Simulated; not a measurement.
**CH3NSSi: short molecular-dynamics run, by script**

Wanted for CH3NSSi: a short molecular-dynamics run.

Program: an electronic-structure code, driven from Python. Level of theory: PBE0/6-31G. These are calculated values, not measurements.

### 1 The structure

Bond lengths: N1–C2 1.205 Å, C2–S3 1.690 Å, S3–Si4 2.068 Å, Si4–H5 1.554 Å, Si4–H6 1.506 Å, Si4–H7 1.455 Å. Angles: N1–C2–S3 178.8°, C2–S3–Si4 100.0°, S3–Si4–H5 108.2°, S3–Si4–H6 110.4°, S3–Si4–H7 112.5°, H5–Si4–H6 105.8°, H5–Si4–H7 108.7°, H6–Si4–H7 110.9°.

ch3nssi.xyz, read by the script:

```xyz
7

N     1.05540   -2.53790    0.80160
C     0.88140   -1.35870    0.97860
S     0.67150    0.29880    1.23530
Si   -0.38700    0.79680   -0.47000
H    -1.73280    0.01920   -0.44960
H    -0.75720    2.25630   -0.45140
H     0.32990    0.45750   -1.69020
```

### 2 Script

Contents of run_md.py:

```python
# -*- coding: utf-8 -*-
"""Molecular dynamics of one CH3NSSi molecule."""

import dft as az
import numpy as np

geometry = az.Crystal.molecule_from_extxyz("ch3nssi.xyz")

base = geometry.calculation().basis(gaussian="6-31G").functional("pbe0")
symbols = [site.symbol for site in geometry.cartesian_sites]
start = np.array([site.position_ang for site in geometry.cartesian_sites], dtype=float)
rep = base.relax(force_tolerance=0.02).run(threads=1, pin="off").report
end = np.array(rep["positions_ang"])
minimum = az.Crystal.molecule()
for symbol, place in zip(symbols, end):
    minimum = minimum.atom(symbol, place.tolist())

# dynamics from the relaxed geometry
base = minimum.calculation()
base = base.basis(gaussian="6-31G").functional("pbe0")
base = base.md("nvt_langevin", timestep=0.5, steps=20, temperature=300, initial_velocities="maxwell_boltzmann", seed=56, friction=0.01)
frames = []
outcome = base.session().plan().execute(on_event=lambda e: frames.append(e["data"]) if e["event"] == "md_step" else None)
print("t (fs)   E_pot (eV)      E_kin (eV)   T (K)   d(0-1) (A)")
for f in frames[::3]:
    xyz = np.array(f["positions_ang"])
    print(f"{f['time_fs']:6.2f} {f['lagrangian_ev']:14.5f} {f['e_kin_ev']:10.5f} {f['temperature_k']:8.1f} {np.linalg.norm(xyz[0] - xyz[1]):9.4f}")
print("mean temperature", round(float(np.mean([f["temperature_k"] for f in frames])), 1), "K")
```

### 3 The input behind the calls

The engine receives this input (first run):

```yaml
crystal:
  periodic: [false, false, false]
  atoms:
    - { symbol: "N", position_ang: [1.0554, -2.5379, 0.8016] }
    - { symbol: C, position_ang: [0.8814, -1.3587, 0.9786] }
    - { symbol: S, position_ang: [0.6715, 0.2988, 1.2353] }
    - { symbol: Si, position_ang: [-0.387, 0.7968, -0.47] }
    - { symbol: H, position_ang: [-1.7328, 0.0192, -0.4496] }
    - { symbol: H, position_ang: [-0.7572, 2.2563, -0.4514] }
    - { symbol: H, position_ang: [0.3299, 0.4575, -1.6902] }
basis:
  gaussian:
    orbitals: "6-31G"
hamiltonian:
  xc: pbe0
relax:
  f_tol: 0.02
```

### 4 Running it

Run with:

```
$ python run_md.py
```

What it wrote:

```text
t (fs)   E_pot (eV)      E_kin (eV)   T (K)   d(0-1) (A)
  0.00   -21274.41775    0.23267    257.1    1.1747
  1.50   -21274.40187    0.20360    225.0    1.1779
  3.00   -21274.37199    0.19099    211.1    1.1781
  4.50   -21274.35954    0.20452    226.0    1.1767
  6.00   -21274.37258    0.21651    239.3    1.1742
  7.50   -21274.36493    0.25113    277.6    1.1698
  9.00   -21274.32356    0.20312    224.5    1.1661
mean temperature 236.3 K
```

It took 26 s on 1 thread of AMD EPYC 9R45 (Zen 5), shared host; peak memory 0.23 GiB.

### 5 Inputs of later runs

The engine's inputs for the other runs:

Run 2, against run 1:

```diff
@@ -4,7 +4,7 @@
-    - { symbol: "N", position_ang: [1.0554, -2.5379, 0.8016] }
-    - { symbol: C, position_ang: [0.8814, -1.3587, 0.9786] }
-    - { symbol: S, position_ang: [0.6715, 0.2988, 1.2353] }
-    - { symbol: Si, position_ang: [-0.387, 0.7968, -0.47] }
-    - { symbol: H, position_ang: [-1.7328, 0.0192, -0.4496] }
-    - { symbol: H, position_ang: [-0.7572, 2.2563, -0.4514] }
-    - { symbol: H, position_ang: [0.3299, 0.4575, -1.6902] }
+    - { symbol: "N", position_ang: [1.0791190568826492, -2.560320656024734, 0.8500330457293862] }
+    - { symbol: C, position_ang: [0.9261504972145999, -1.4075239261447259, 1.0164220740950385] }
+    - { symbol: S, position_ang: [0.7241408515551353, 0.29974360447497506, 1.3028782034180897] }
+    - { symbol: Si, position_ang: [-0.49484040635260423, 0.8081475786600806, -0.5491980886777252] }
+    - { symbol: H, position_ang: [-1.772754442392832, 0.03351991098308996, -0.5076234540699746] }
+    - { symbol: H, position_ang: [-0.7184666940040774, 2.278450210200025, -0.3979898480485986] }
+    - { symbol: H, position_ang: [0.3178511370971293, 0.47998327785128925, -1.760221932446216] }
@@ -16,2 +16,8 @@
-relax:
-  f_tol: 0.02
+md:
+  timestep: 0.5
+  n_steps: 20
+  ensemble: nvt_langevin
+  temperature: 300.0
+  friction: 0.01
+  initial_velocities: maxwell_boltzmann
+  seed: 56
```

Lines on the test bed's own set-up are left out of the output.

A comment line of the script is reworded here; the code is as run.

### 6 The runs side by side

One row for each of the 2 runs:

```tsv
run	kind of run	energy from run 1 (eV)	SCF cycles in all	CPU time (s)
1	relaxation	0.0000	70	7
2	dynamics	0.1255	182	19
```

### 7 The relaxation of run 1, step by step

Relaxation path:

| step | E - E(step 1) (eV) | largest force component (eV/Å) |
| --- | --- | --- |
| 1 | 0.0000 | 4.5803 |
| 2 | -0.4596 | 0.7387 |
| 3 | -0.4770 | 0.2707 |
| 4 | -0.4858 | 0.1251 |
| 5 | -0.4863 | 0.0445 |
| 6 | -0.4864 | 0.0211 |
| 7 | -0.4865 | 0.0017 |

Step 1 is the start.

Before: Bond lengths: N1–C2 1.205 Å, C2–S3 1.690 Å, S3–Si4 2.068 Å, Si4–H5 1.554 Å, Si4–H6 1.506 Å, Si4–H7 1.455 Å. Angles: N1–C2–S3 178.8°, C2–S3–Si4 100.0°, S3–Si4–H5 108.2°, S3–Si4–H6 110.4°, S3–Si4–H7 112.5°, H5–Si4–H6 105.8°, H5–Si4–H7 108.7°, H6–Si4–H7 110.9°.

After: Bond lengths: N1–C2 1.175 Å, C2–S3 1.743 Å, S3–Si4 2.275 Å, Si4–H5 1.495 Å, Si4–H6 1.495 Å, Si4–H7 1.495 Å. Angles: N1–C2–S3 178.5°, C2–S3–Si4 98.5°, S3–Si4–H5 108.6°, S3–Si4–H6 102.6°, S3–Si4–H7 108.6°, H5–Si4–H6 112.3°, H5–Si4–H7 111.9°, H6–Si4–H7 112.3°.

### 8 The trajectory

Step by step:

```tsv
time (fs)	T (K)	change of potential energy (meV/atom)	mean square move (Å²)
0.0	257	0.0	0.0000
0.5	251	0.3	0.0001
1.0	239	1.1	0.0003
1.5	225	2.3	0.0007
2.0	232	3.8	0.0012
2.5	211	5.3	0.0018
3.0	211	6.5	0.0025
3.5	214	7.6	0.0033
4.0	220	8.2	0.0041
4.5	226	8.3	0.0049
5.0	226	7.8	0.0058
5.5	235	7.1	0.0066
6.0	239	6.5	0.0075
6.5	261	6.3	0.0086
7.0	280	6.6	0.0098
7.5	278	7.5	0.0111
8.0	273	9.1	0.0126
8.5	246	11.1	0.0142
9.0	224	13.5	0.0158
9.5	216	15.8	0.0175
10.0	198	17.9	0.0192
```

Positions (Å) and forces (eV/Å) at 10.0 fs:

```xyz
7

N     1.037   -2.560    0.835    0.008   -1.252   -0.213
C     0.839   -1.422    0.983    0.262    0.907    0.357
S     0.734    0.284    1.284    0.058   -0.222    0.240
Si   -0.450    0.815   -0.519   -1.250   -0.006   -0.553
H    -1.898    0.234   -0.498    0.988    0.169    0.058
H    -0.548    2.266   -0.234   -0.001    0.349   -0.234
H     0.258    0.473   -1.811   -0.064    0.054    0.345
```

### 9 Outcome

```
                             quantity            value
                        runs compared                2
     moves of the relaxation of run 1                6
               energy gained in run 1         0.486 eV
last largest force component of run 1      0.0017 eV/Å
                    length of the run  20 steps, 10 fs
        mean temperature, second half            243 K
                        farthest move           0.24 Å
```

What this shows: Run 1: The relaxation took 6 moves; the largest shift is 0.134 Å, of atom 4 (Si). The temperature swings between 198 and 280 K, with a mean of 243 K in the second half; 7 atoms fluctuate widely. 10 fs show the first vibrations only, not equilibrium. Caveats:
- The trajectory is only some femtoseconds long, and gives no averages; where the script doesn't relax first, it starts from a rough generated geometry.
- The printed temperature counts all 3N degrees of freedom under Langevin dynamics, so the first row lies under the target.
